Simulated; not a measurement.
**S (diamond type): how the settings move a single-point run**

Aim: see which settings change the result for S (diamond type), by how much, and at what cost.

Program: an electronic-structure code. Level of theory: reference: DFT, PBE, norm-conserving pseudopotentials, the program's default files, scalar-relativistic. These are calculated values, not measurements.

### 1 Starting point

The structure is cubic, space group Fd-3m (No. 227). Conventional cell: a = 5.484 Å, b = 5.484 Å, c = 5.484 Å, α = 90.00°, β = 90.00°, γ = 90.00°. Around S (site symmetry -43m) lie 4 S at 2.37 Å.

Coordinates:

```cif
data_structure
_symmetry_space_group_name_H-M 'Fd-3m:1'
_symmetry_Int_Tables_number 227
_cell_length_a 5.4841
_cell_length_b 5.4841
_cell_length_c 5.4841
_cell_angle_alpha 90.000
_cell_angle_beta 90.000
_cell_angle_gamma 90.000
_cell_volume 164.94
loop_
_atom_site_label
_atom_site_type_symbol
_atom_site_symmetry_multiplicity
_atom_site_Wyckoff_symbol
_atom_site_fract_x
_atom_site_fract_y
_atom_site_fract_z
_atom_site_occupancy
S1 S 8 b 0.00000 0.50000 0.00000 1
```

### 2 Reference

The input, input.yaml:

```yaml
crystal:
  lattice:
    - [0.0, 2.7420575196, 2.7420575196]
    - [2.7420575196, 0.0, 2.7420575196]
    - [2.7420575196, 2.7420575196, 0.0]
  atoms:
    - { symbol: S, position: [-0.125, -0.125, -0.125] }
    - { symbol: S, position: [0.125, 0.125, 0.125] }
kpoints:
  mp_grid: { grid: [13, 13, 13] }
scf:
  occupations: { method: fermi_dirac, width: 0.08 }
hamiltonian:
  xc: pbe
  pseudopotentials: { kind: nc }
output:
  forces: true
  stress: true
  eigenvalues: true
```

Run with:

```sh
> dft run input.yaml --threads 1 --pin off --max-ram 2048MiB --backend cpu --events-out ev --progress --plain --runs-dir out
```

The main lines of its log:

```text
[...]
Basis set: ecut = 770 eV, 1989 PW (Γ), exchange–correlation on 72×72×72 points (8 copies of the dense FFT grid, shifted against one another)
[...]
k-points: 84 of 2197
[...]
SCF iter   1: F=—  HF=-596.698624 eV  |F-HF|=—  |Δ(HF+E_count)|=         —  Δρ=1.06e-2  dr2=3.93e-2  ethr=3.10e-3  ⟨swp⟩=8.3  Hψ=7480  notcnv=0
preconditioner: auto → none  [metal: Δε(μ)=0.014 eV  Ē_g=11.238 eV  σ=0.080 eV  W_gap=0.04  n_scr=8 (ndim 8)  ℏωp=20.0 eV  f_vac=0.000  D(μ)=2.02/eV (n_scr^D=14)  sad-step TF]
SCF iter   2: F=—  HF=-596.693202 eV  |F-HF|=—  |Δ(HF+E_count)|=   5.42e-3  Δρ=7.00e-3  dr2=1.87e-2  ethr=3.27e-4  ⟨swp⟩=1.2  Hψ=1574  notcnv=0
[...]
SCF iter   6: F=—  HF=-596.689428 eV  |F-HF|=—  |Δ(HF+E_count)|=   1.76e-6  Δρ=2.20e-5  dr2=1.40e-7  ethr=8.14e-8  ⟨swp⟩=1.5  Hψ=1004  notcnv=0
SCF iter   7: F=-596.689428 eV  HF=-596.689428 eV  |F-HF|=1.41e-10  |Δ(HF+E_count)|=   5.50e-8  Δρ=1.91e-6  dr2=4.98e-10  ethr=8.33e-10  ⟨swp⟩=6.6  Hψ=4716  notcnv=0
[...]
SCF converged after 7 iterations
Free energy (F): -596.689428 eV
[...]
E sigma→0 (E₀):  -596.668998 eV
[...]
Fermi energy:    6.470946 eV
[...]
  P = ⅓ Tr σ = 9.4490 GPa (94.490 kbar)
[...]
```

Run time: 2.8 s. Hardware: 1 thread of Intel Xeon Platinum 8488C (Sapphire Rapids), shared host; peak memory 0.39 GiB.

### 3 Changing settings: n_extra_bands 2, dispersion d3bj

Edit input.yaml of step 2 so:

```diff
@@ -12,2 +12,3 @@
   occupations: { method: fermi_dirac, width: 0.08 }
+  n_extra_bands: 2
 hamiltonian:
@@ -15,2 +16,3 @@
   pseudopotentials: { kind: nc }
+  dispersion: d3bj
 output:
```

Run with:

```sh
> dft run input.yaml --threads 1 --pin off --max-ram 2048MiB --backend cpu --events-out ev --progress --plain --runs-dir out
```

Output:

```text
scf.n_extra_bands = 2 over 6 filled bands (N_el = 12.0): the run solves 8 bands
Engine: dft
Pseudopotentials: kind: nc
Pseudopotential: S, nc, valence charge 6, recommended cutoff 770 eV (normal), S.nc.paw (PseudoDojo's, or run here from an input of PseudoDojo's: the run reads no file of this project's for it)
Functional definition: PBE
  parameter kappa = 0.804
  parameter beta = 0.06672455060314922
  exchange = pbe_x(kappa = kappa, mu = beta*pi^2/3)
  correlation = pbe_c(beta = beta)
Crystal: 2 atoms, lattice volume = 41.234 Å³
Basis set: ecut = 770 eV, 1989 PW (Γ), exchange–correlation on 72×72×72 points (8 copies of the dense FFT grid, shifted against one another)
Bands: 8, of which v1, the nominal top of the filled ones, is band 6 counted from 1 (5 counted from 0)
Symmetry: 48 space group operations
Space group: Fd-3m (ITA 227), of the structure as read, at distance tolerance 3.5e-5 Å
k-points: 84 of 2197
Non-local potential: S, projectors of the file, l = 0: 2, l = 1: 2, l = 2: 2
Initial density: superposition of atomic densities (chi_scale 0.1, normalization cell)
Initial wavefunctions: pseudopotential atomic-orbital guess
Functional: x = pbe(κ = 0.804, μ = 0.2195149727645171), c = pbe(β = 0.06672455060314922)
SCF iter   1: F=—  HF=-597.278096 eV  |F-HF|=—  |Δ(HF+E_count)|=         —  Δρ=1.08e-2  dr2=4.13e-2  ethr=3.10e-3  ⟨swp⟩=7.4  Hψ=6487  notcnv=0
preconditioner: auto → none  [metal: Δε(μ)=0.014 eV  Ē_g=8.579 eV  σ=0.080 eV  W_gap=0.04  n_scr=8 (ndim 8)  ℏωp=20.0 eV  f_vac=0.000  D(μ)=2.02/eV (n_scr^D=14)  sad-step TF]
SCF iter   2: F=—  HF=-597.271227 eV  |F-HF|=—  |Δ(HF+E_count)|=   6.87e-3  Δρ=6.91e-3  dr2=1.82e-2  ethr=3.44e-4  ⟨swp⟩=1.3  Hψ=1416  notcnv=0
SCF iter   3: F=—  HF=-597.267482 eV  |F-HF|=—  |Δ(HF+E_count)|=   3.75e-3  Δρ=1.04e-3  dr2=2.43e-4  ethr=1.51e-4  ⟨swp⟩=2.0  Hψ=1181  notcnv=0
SCF iter   4: F=—  HF=-597.267592 eV  |F-HF|=—  |Δ(HF+E_count)|=   1.10e-4  Δρ=2.57e-4  dr2=2.10e-5  ethr=2.03e-6  ⟨swp⟩=2.1  Hψ=1205  notcnv=0
SCF iter   5: F=—  HF=-597.267591 eV  |F-HF|=—  |Δ(HF+E_count)|=   4.98e-7  Δρ=9.71e-5  dr2=2.40e-6  ethr=1.75e-7  ⟨swp⟩=2.3  Hψ=1115  notcnv=0
SCF iter   6: F=-597.267591 eV  HF=-597.267591 eV  |F-HF|=1.64e-9  |Δ(HF+E_count)|=   3.83e-7  Δρ=2.88e-6  dr2=1.44e-9  ethr=8.33e-10  ⟨swp⟩=4.9  Hψ=4598  notcnv=0
SCF 1 converged in 6 iterations: F = -597.267591 eV  dr2 = 1.44e-9
SCF converged after 6 iterations
Free energy (F): -597.267591 eV
Harris-Foulkes:  -597.267591 eV  (|F-HF|=1.64e-9)
Internal energy: -597.226732 eV  (E = F + TS)
E sigma→0 (E₀):  -597.247162 eV
Entropy (-TS):   -0.040859 eV (-20.429 meV/atom)
Fermi energy:    6.470933 eV
--- Per-component energies (eV) ---
  E_band       = -8.887612
  E_kinetic    = 208.807412
  E_local      = -282.329581  (includes V_loc(G=0)·N_el)
  E_nonlocal   = 82.798192
  E_hartree    = 72.428265
  E_xc         = -169.164531
  E_vxc        = -163.019838  (∫ρ·V_xc dr)
  E_ewald      = -509.188326
  E_disp       = -0.578163  (pairwise vdW)
  E_smearing   = -0.040859  (= −TS)
  E_closure    = 0.000000  (closes the sum)
  Σ components = -597.267591   (vs F -597.267591, Δ=0.00e0)
--- Forces (eV/Å), atoms counted from 1 ---
  atom   1  S     -0.00000000    -0.00000000    -0.00000000
  atom   2  S     -0.00000000    -0.00000000     0.00000000
  max |Σ_I F_I| component: 5.92e-16 eV/Å
--- Stress (GPa, compression-positive) ---
        6.864613       0.000000       0.000000
       -0.000000       6.864613      -0.000000
        0.000000      -0.000000       6.864613
  P = ⅓ Tr σ = 6.8646 GPa (68.646 kbar)
--- Band table (eV; the first three rows and the last of 84) ---
  k-point 0: bands = ["-10.6003", "-1.9039", "1.9696", "1.9696", "1.9696", "5.2561", "5.2561", "5.2561"]
  k-point 1: bands = ["-10.5419", "-2.1882", "1.8961", "1.8961", "2.0691", "5.3682", "5.3682", "5.3833"]
  k-point 2: bands = ["-10.3699", "-2.8805", "1.7142", "1.7142", "2.1955", "5.6510", "5.6510", "5.8208"]
  k-point 83: bands = ["-7.8226", "-7.2032", "-0.4551", "-0.1728", "5.3196", "5.8298", "7.9815", "8.1972"]
```

It took 3.5 s on 1 thread of Intel Xeon Platinum 8488C (Sapphire Rapids), shared host; peak memory 0.38 GiB.

The energy moves by -289.1 meV/atom, nearly all of it the dispersion term itself (-289.1 meV/atom); that offset belongs to the model and is no gain or loss of stability; the pressure goes from 9.4 to 6.9 GPa.

### 4 All runs together

```tsv
run	ending	energy change	pressure (GPa)	gap (eV)	force (eV/Å)	cycles	time
reference	converged	0	9.4	0.00	0.00	7	2.8 s
1: n_extra_bands 2, dispersion d3bj	converged	-289.1 meV/atom (offset of the dispersion model)	6.9	0.00	0.00	6	3.5 s
```

Residual by cycle in the longest SCF loop of each run; runs are numbered as in the table. The quantity is the density residual dr2, in eV.

```tsv
cycle	reference	run 1
1	0.0393	0.0413
2	0.0187	0.0182
3	2.4e-4	2.4e-4
4	4.7e-5	2.1e-5
5	9.8e-6	2.4e-6
6	1.4e-7	1.4e-9
7	5.0e-10	-
```

The energy moves by -289.1 meV/atom, nearly all of it the dispersion term itself (-289.1 meV/atom); that offset belongs to the model and is no gain or loss of stability; the pressure goes from 9.4 to 6.9 GPa. 
